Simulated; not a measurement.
# WSe2 (bilayer, stacking AA type, one sheet): optics runs under varied settings, part 3 of 4

Aim: run 4 optics inputs for WSe2 (bilayer, stacking AA type, one sheet) as typed, and read from each log whether it ends well.

Plane waves, PAW; the settings change from run to run, as each input shows; one sheet in a cell with vacuum, so ε is a mean over the cell's height; no spin polarisation; no spin-orbit coupling unless a run is so named.

### 4 Run 3

Contents of input.yaml:

```yaml
crystal:
  lattice:
    - [3.2979447009, 0.0, 0.0]
    - [-1.6489723505, 2.8561038913, 0.0]
    - [0.0, 0.0, 44.8155508752]
  atoms:
    - { symbol: W, position: [0.3333333333, 0.6666666667, 0.232113951] }
    - { symbol: Se, position: [0.6666666667, 0.3333333333, 0.2692862746] }
    - { symbol: Se, position: [0.6666666667, 0.3333333333, 0.1949609145] }
    - { symbol: W, position: [0.3333333333, 0.6666666667, 0.3926691757] }
    - { symbol: Se, position: [0.6666666667, 0.3333333333, 0.4298222122] }
    - { symbol: Se, position: [0.6666666667, 0.3333333333, 0.3554968521] }
  periodic: [true, true, false]
kpoints:
  mp_grid: { grid: [6, 6, 1] }
hamiltonian:
  xc: pbesol
scf:
  occupations: { method: fixed }
output:
  optics:
    e_range: [0.5, 6]
    de: 0.1
    sigma: 0.05
    scissors: 0.3
    scheme: gaussian
    bands: auto
  write_density: true
  write_potential: true
  elf: true
  volumetric_format: npy
```

The run is started by

```
$ dft run input.yaml --threads 4 --pin off --max-ram 5529MiB --backend cpu --events-out ev --progress --plain --runs-dir out
```

Log:

```text
Warning: RAYON_NUM_THREADS=4 ignored (pool sized by the plan → 4); use --threads N
Engine: dft, x86_64-unknown-linux-gnu
Pseudopotentials: kind: paw
Pseudopotential: W, paw, valence charge 14, recommended cutoff 420 eV (normal), W.paw
Pseudopotential: Se, paw, valence charge 16, recommended cutoff 420 eV (normal), Se.paw
Functional definition: PBEsol
  exchange = pbesol_x
  correlation = pbesol_c
Crystal: 6 atoms, lattice volume = 422.130 Å³
Basis set: ecut = 420 eV, 8393 PW (Γ)
Bands: 56, of which v1, the nominal top of the filled ones, is band 46 counted from 1 (45 counted from 0)
Symmetry: 12 space group operations
Space group: P-6m2 (ITA 187), of the structure as read, at distance tolerance 7.5e-5 Å
k-points: 7 of 36 (time reversal used)
Non-local potential: W, projectors of the file, l = 0: 3, l = 1: 2, l = 2: 2, l = 3: 1
Non-local potential: Se, projectors of the file, l = 0: 2, l = 1: 2, l = 2: 3, l = 3: 1
PAW form: soft (Blöchl's): semilocal exchange-correlation on the pseudo side does not see the compensation charge
PAW frozen core: W, regenerated for the run's functional, and the local potential with it (the file was generated under x = pbe(κ = 0.804, μ = 0.2195149727645171), c = pbe(β = 0.06672455060314922))
PAW frozen core: Se, regenerated for the run's functional, and the local potential with it (the file was generated under x = pbe(κ = 0.804, μ = 0.2195149727645171), c = pbe(β = 0.06672455060314922))
PAW one-centre angular grid: W, 590 points (default); XC on 64 Gauss nodes
PAW one-centre angular grid: Se, 590 points (default); XC on 64 Gauss nodes
Initial density: superposition of atomic densities (neutral atoms: chi_scale 0, normalization atom), corrected by the library's trained network
Initial wavefunctions: pseudopotential atomic-orbital guess
Functional: x = pbesol(κ = 0.804, μ = 0.12345679012345678), c = pbesol(β = 0.046)
SCF iter   1: F=—  HF=-42213.429721 eV  |F-HF|=—  |Δ(HF+E_count)|=         —  Δρ=3.05e-3  dr2=9.24e-2  ethr=1.77e-3  ⟨swp⟩=6.9  Hψ=1598  notcnv=0  defer=52
preconditioner: auto → Resta (q_TF=auto, 2.116 Å⁻¹)  ε∞=2.5  [insulator: Δε(μ)=1.565 eV  Ē_g=8.842 eV  n_scr=30 (ndim 8)  ℏωp=10.8 eV  f_vac=0.692  ε∞_Penn≈2.5  vacuum switching on, ρ_ref=5.7e-3 e/Å³]
SCF iter   2: F=—  HF=-42213.442518 eV  |F-HF|=—  |Δ(HF+E_count)|=   1.28e-2  Δρ=2.40e-3  dr2=1.05e-1  ethr=1.00e-4  ⟨swp⟩=3.9  Hψ=891  notcnv=0  defer=56
SCF iter   3: F=—  HF=-42213.433784 eV  |F-HF|=—  |Δ(HF+E_count)|=   8.73e-3  Δρ=1.11e-3  dr2=8.09e-3  ethr=1.00e-4  ⟨swp⟩=3.1  Hψ=551  notcnv=0  defer=53
SCF iter   4: F=—  HF=-42213.435517 eV  |F-HF|=—  |Δ(HF+E_count)|=   1.73e-3  Δρ=6.57e-4  dr2=6.53e-3  ethr=8.80e-6  ⟨swp⟩=3.9  Hψ=667  notcnv=0  defer=56
SCF iter   5: F=—  HF=-42213.435243 eV  |F-HF|=—  |Δ(HF+E_count)|=   2.74e-4  Δρ=1.50e-4  dr2=6.49e-5  ethr=7.10e-6  ⟨swp⟩=3.0  Hψ=563  notcnv=0  defer=56
SCF iter   6: F=—  HF=-42213.435265 eV  |F-HF|=—  |Δ(HF+E_count)|=   2.24e-5  Δρ=4.89e-5  dr2=3.62e-5  ethr=7.05e-8  ⟨swp⟩=4.4  Hψ=898  notcnv=0  defer=55
SCF iter   7: F=—  HF=-42213.435266 eV  |F-HF|=—  |Δ(HF+E_count)|=   9.20e-7  Δρ=1.61e-5  dr2=3.54e-6  ethr=3.94e-8  ⟨swp⟩=2.4  Hψ=474  notcnv=0  defer=54
SCF iter   8: F=—  HF=-42213.435069 eV  |F-HF|=—  |Δ(HF+E_count)|=   1.98e-4  Δρ=5.91e-6  dr2=3.37e-7  ethr=3.85e-9  ⟨swp⟩=3.3  Hψ=792  notcnv=0  defer=55
SCF iter   9: F=—  HF=-42213.435068 eV  |F-HF|=—  |Δ(HF+E_count)|=   3.91e-8  Δρ=2.13e-6  dr2=5.35e-8  ethr=3.66e-10  ⟨swp⟩=3.6  Hψ=762  notcnv=0  defer=55
SCF iter  10: F=—  HF=-42213.435068 eV  |F-HF|=—  |Δ(HF+E_count)|=  7.28e-12  Δρ=3.90e-7  dr2=1.64e-9  ethr=5.82e-11  ⟨swp⟩=3.0  Hψ=591  notcnv=0  defer=55
SCF iter  11: F=—  HF=-42213.435068 eV  |F-HF|=—  |Δ(HF+E_count)|=  4.15e-10  Δρ=1.89e-7  dr2=7.54e-10  ethr=1.79e-12  ⟨swp⟩=4.0  Hψ=839  notcnv=0  defer=54
SCF iter  12: F=—  HF=-42213.435068 eV  |F-HF|=—  |Δ(HF+E_count)|=  5.82e-11  Δρ=1.35e-7  dr2=4.85e-10  ethr=1.00e-12  ⟨swp⟩=3.0  Hψ=544  notcnv=0  defer=54
SCF iter  13: F=—  HF=-42213.435068 eV  |F-HF|=—  |Δ(HF+E_count)|=  3.13e-10  Δρ=5.93e-8  dr2=5.32e-11  ethr=1.00e-12  ⟨swp⟩=2.3  Hψ=451  notcnv=0  defer=54
SCF iter  14: F=-42213.435068 eV  HF=-42213.435068 eV  |F-HF|=9.24e-10  |Δ(HF+E_count)|=  2.04e-10  Δρ=1.52e-8  dr2=4.03e-12  ethr=1.00e-12  ⟨swp⟩=19.6  Hψ=2237  notcnv=0
SCF 1 converged in 14 iterations: F = -42213.435068 eV  dr2 = 4.03e-12
NSCF: frozen V_eff on 7 k-points
Optics k sum: 0 of 7 k-points
[...]
NSCF: frozen V_eff on 1 k-points
NSCF: frozen V_eff on 1 k-points
NSCF: frozen V_eff on 1 k-points
WARN: The output density's exchange-correlation potential varies sharply where the density is thin. Do not read a vacuum level from v_tot or v_xc, or from such a field of the output density. On a cell that repeats whose density bears no net charge and no dipole along the vacuum's axis use v_es (v_loc + v_h of the components); under efield.dipole_correction with no amplitude use v_es + v_field, which holds any external_charges[].barrier, or the levels of the report's work_function block, which leave it out; under a non-zero efield.amplitude the vacuum is tilted and has no level; on a cell that repeats and bears such a dipole with no correction it is tilted too, and efield.dipole_correction with no amplitude gives each side of its ramp a level where efield: is served; in a cell that repeats whose density bears a net charge (total_charge, or a fill off its count) it is curved and has none; of a slab under crystal.periodic whose density bears no net charge use v_es, which has a level on each side, short of where the two are joined; of another it falls or rises all the way out and has none; of a slab beside external_charges read slab_vacuum_level instead, which it has where they leave it neutral. The grid or the basis barely resolves most such structure, and the values can differ between equally converged runs; as a rule a tighter scf.convergence.dr2_threshold does not remove it. Where the density itself ripples (under the LDA too) a higher basis.ecutwfc lessens it. The files hold the spikes' plane waves up to the density's cutoff. Files: v_tot_of_output_density and the like, and their columns of v_z.tsv (output.write_potential); v_xc_of_output_density and the like, and their columns of v_comp_z.tsv (output.write_potential_components). Measured: with its Gaussian average of σ = 0.25 Å subtracted twice, the exchange-correlation potential is over 0.1 eV at 2421 of the grid points where the equally averaged density (valence and model cores) is under 1e-3 e/Å³, and 1.31 eV at the most among them, at an averaged density of 1.6e-4 e/Å³. The input density's (outcome.potential() and, of a run that writes arrays, v_tot and v_xc) is over 0.1 eV, so measured, at 2424 points of its own thin density, 1.31 eV at the most. See output.write_potential in the manual, Limitations
output.optics: what the bands over the 313 summed would add to eps1, eps2 and the energy-loss function is held between a lower and an upper bound (3 Lanczos steps). eps1, eps2 and their loss function (loss_summed_bands) are given on every row as the summed bands alone make them. Along an axis, on a row where the two bounds hold the loss function to about 1 % of the greater of itself and 0.5 % of |1/eps|, its cell (loss_completed) is given, with the completed eps1 and eps2 that it is formed of (a cell that is left empty reads nan in the table and null in the record). The two bounds hold it so along every axis on all 56 rows up to 6.000 eV. The run works to bound the rows up to 31.570 eV and no higher ones: a peak of the loss function over that energy may be left empty with no warning. To have the run work for it, set output.optics.bands.spectra_wanted_up_to to a higher energy. perfect_screening_sum, loss_f_sum_n_eff and, beside carriers, perfect_screening_limit are those of loss_summed_bands: over the bounded function the two sums would run over rows that are not all bounded, and lack what the bands left out lay past the top of the energy grid. Bounded is said of the bands left out alone, which are those that the basis at basis.ecutwfc holds: it says nothing of that cutoff, of the k-point mesh, of what the sum inside its cells errs by (eps2_relative_error), of the factors of all_electron_strengths, nor of how far the SCF is converged. The bands left out are taken at the k-points, and what their mean over the points' cells stands off that by is in neither bound: the run's estimate of it, which the test of a row counts in, is 0.00 % of |eps| at the most among the values given; where the mean stood off by over 0.5 % the points' spread read 0.1 to 3 times that
SCF converged after 14 iterations
Free energy (F): -42213.435068 eV
Harris-Foulkes:  -42213.435068 eV  (|F-HF|=9.24e-10)
Internal energy: -42213.435068 eV  (E = F + TS)
E sigma→0 (E₀):  -42213.435068 eV
Fermi energy:    -5.148013 eV
--- Per-component energies (eV) ---
  E_band       = -3320.026831
  E_kinetic    = 1378.228277
  E_local      = -560194.432559  (includes V_loc(G=0)·N_el)
  E_nonlocal   = -2362.167003
  E_hartree    = 279057.421317
  E_xc         = -945.140876
  E_vxc        = -871.418809  (∫ρ·V_xc dr)
  E_paw        = -24344.560317  (= ΣΔE_a)
  E_vpaw       = 614.923738  (= ΣTr[D̂ρ^β])
  E_aug_tail   = -0.002505  (compensation charges beyond the density's cutoff)
  E_ewald      = 265192.741212
  E_core_change = 4.477386  (= ΣΔE_core)
  E_smearing   = -0.000000  (= −TS)
  E_closure    = 0.000000  (closes the sum)
  Σ components = -42213.435068   (vs F -42213.435068, Δ=0.00e0)
--- Band table (eV; the first three rows and the last of 7) ---
  k-point 0: bands = ["-79.0776", "-79.0776", "-52.6976", "-52.6976", "-52.6975", "-52.6975", "-52.6967", "-52.6967", "-52.6967", "-52.6967", "-52.6657", "-52.6657", "-52.6657", "-52.6657", "-52.6628", "-52.6628", "-52.6628", "-52.6628", "-52.6524", "-52.6522", "-52.6483", "-52.6483", "-43.3620", "-43.3620", "-43.2288", "-43.2288", "-43.2288", "-43.2288", "-19.9971", "-19.9653", "-18.7159", "-18.6588", "-11.5115", "-11.2866", "-7.6657", "-7.5514", "-7.5514", "-7.5478", "-7.5478", "-7.0080", "-6.4083", "-6.4083", "-6.4012", "-6.4012", "-5.6386", "-5.2525", "-2.2013", "-2.2013", "-2.1710", "-2.1710", "-2.0012", "-2.0012", "-1.9630 (-1.9630°)", "-1.9630 (-1.9630°)", "-0.7733", "-0.5855"]
  k-point 1: bands = ["-79.0751", "-79.0751", "-52.6974", "-52.6974", "-52.6968", "-52.6968", "-52.6964", "-52.6964", "-52.6957", "-52.6957", "-52.6660", "-52.6660", "-52.6659", "-52.6659", "-52.6633", "-52.6633", "-52.6630", "-52.6630", "-52.6519", "-52.6517", "-52.6478", "-52.6478", "-43.3499", "-43.3499", "-43.2871", "-43.2871", "-43.2423", "-43.2423", "-19.5936", "-19.5613", "-18.5144", "-18.4616", "-11.0101", "-10.7810", "-8.6267", "-8.6154", "-8.2794", "-7.9977", "-7.1681", "-7.1620", "-7.0009", "-6.9923", "-6.6278", "-6.3113", "-5.7862", "-5.5784", "-3.1649", "-2.8763", "-2.6705", "-2.4798", "-2.4544", "-2.4152", "-1.6051", "-1.5654", "0.0940", "0.1279"]
  k-point 2: bands = ["-79.0701", "-79.0701", "-52.6976", "-52.6976", "-52.6967", "-52.6967", "-52.6942", "-52.6942", "-52.6935", "-52.6935", "-52.6668", "-52.6668", "-52.6662", "-52.6662", "-52.6642", "-52.6642", "-52.6632", "-52.6632", "-52.6508", "-52.6507", "-52.6467", "-52.6467", "-43.4020", "-43.4020", "-43.3256", "-43.3256", "-43.2692", "-43.2692", "-18.6266", "-18.5943", "-18.0437", "-18.0013", "-10.7009", "-10.6430", "-9.7348", "-9.5621", "-9.5601", "-9.4566", "-7.8505", "-7.8403", "-7.2791", "-6.9192", "-6.4384", "-6.4115", "-6.3936", "-6.3478", "-3.1472", "-2.8633", "-2.8510", "-2.8392", "-2.0516", "-1.7045", "-0.9203", "-0.8499", "0.6639", "1.0479"]
  k-point 6: bands = ["-79.0663", "-79.0663", "-52.6958", "-52.6958", "-52.6947", "-52.6947", "-52.6943", "-52.6943", "-52.6940", "-52.6940", "-52.6674", "-52.6674", "-52.6667", "-52.6667", "-52.6642", "-52.6642", "-52.6639", "-52.6639", "-52.6502", "-52.6500", "-52.6459", "-52.6459", "-43.4023", "-43.4023", "-43.3752", "-43.3752", "-43.3074", "-43.3074", "-17.7088", "-17.6776", "-17.5844", "-17.5517", "-10.6033", "-10.5777", "-10.4734", "-10.4401", "-9.5853", "-9.5471", "-9.0336", "-8.8237", "-8.5012", "-8.4277", "-7.6318", "-7.3368", "-5.1914", "-5.1480", "-3.5822", "-3.5818", "-2.4604", "-2.1904", "-1.7388", "-1.4811", "-0.2837", "-0.0080", "0.2874", "0.9521"]
  ° read free of the cell's end (the report's vacuum.weakly_bound_levels)
```

Wall time 1.8 min (4 threads of Intel Xeon 6975P-C (Granite Rapids), shared host); peak memory 3.7 GiB.

optics.tsv begins:

```
# eps_inf(xx yy zz) = 4.939950 4.939950 3.226988
# eps_inf_bands = all
# eps_inf_summed_bands(xx yy zz) = 4.933122 4.933122 3.220051
# eps_inf_completed(xx yy zz) = 4.939950 4.939950 3.226988
# eps2_relative_error = 0.0024
# eps_inf_relative_error = 0.0039
# f_sum_n_eff(xx yy zz) = 55.264201 55.264201 55.127860 of n_electrons = 92.000000
# n_bands = 313
# n_bands_set_by = photon_energy
# valid_up_to_ev = 46.148178
# least_direct_gap_ev = 1.565785e0 at k(fractional) = 0.333333 0.333333 0.000000, k_point = 6, channel = 0, bands = 45 46 (counted from 0)
```

The dielectric function from optics.tsv (yy equals xx), one row in 3 (narrow peaks fall between the rows):

```tsv
E (eV)	ε₂ xx	ε₂ zz	ε₁ xx	ε₁ zz
1.50	0.00	0.00	5.95	3.38
1.80	0.04	0.00	7.28	3.46
2.10	2.12	0.00	6.57	3.58
2.40	1.81	0.00	6.92	3.76
2.70	4.49	0.31	9.56	4.03
3.00	9.40	0.40	4.49	4.51
3.30	4.61	0.70	3.46	4.29
3.60	6.68	0.84	3.48	4.30
3.90	4.22	0.94	3.35	4.40
4.20	5.11	1.23	1.29	4.56
4.50	6.10	1.00	1.62	4.82
4.80	3.98	2.82	0.12	5.85
5.10	3.20	5.83	0.75	5.63
5.40	4.03	3.94	1.17	3.98
5.70	3.55	7.05	0.30	3.11
6.00	2.60	5.58	0.06	-0.16
```

Tallest peaks of ε₂ (mean of the periodic axes): 9.4 at 3.00 eV, 6.7 at 3.60 eV, 6.1 at 4.50 eV.

[end of part 3 of 4]
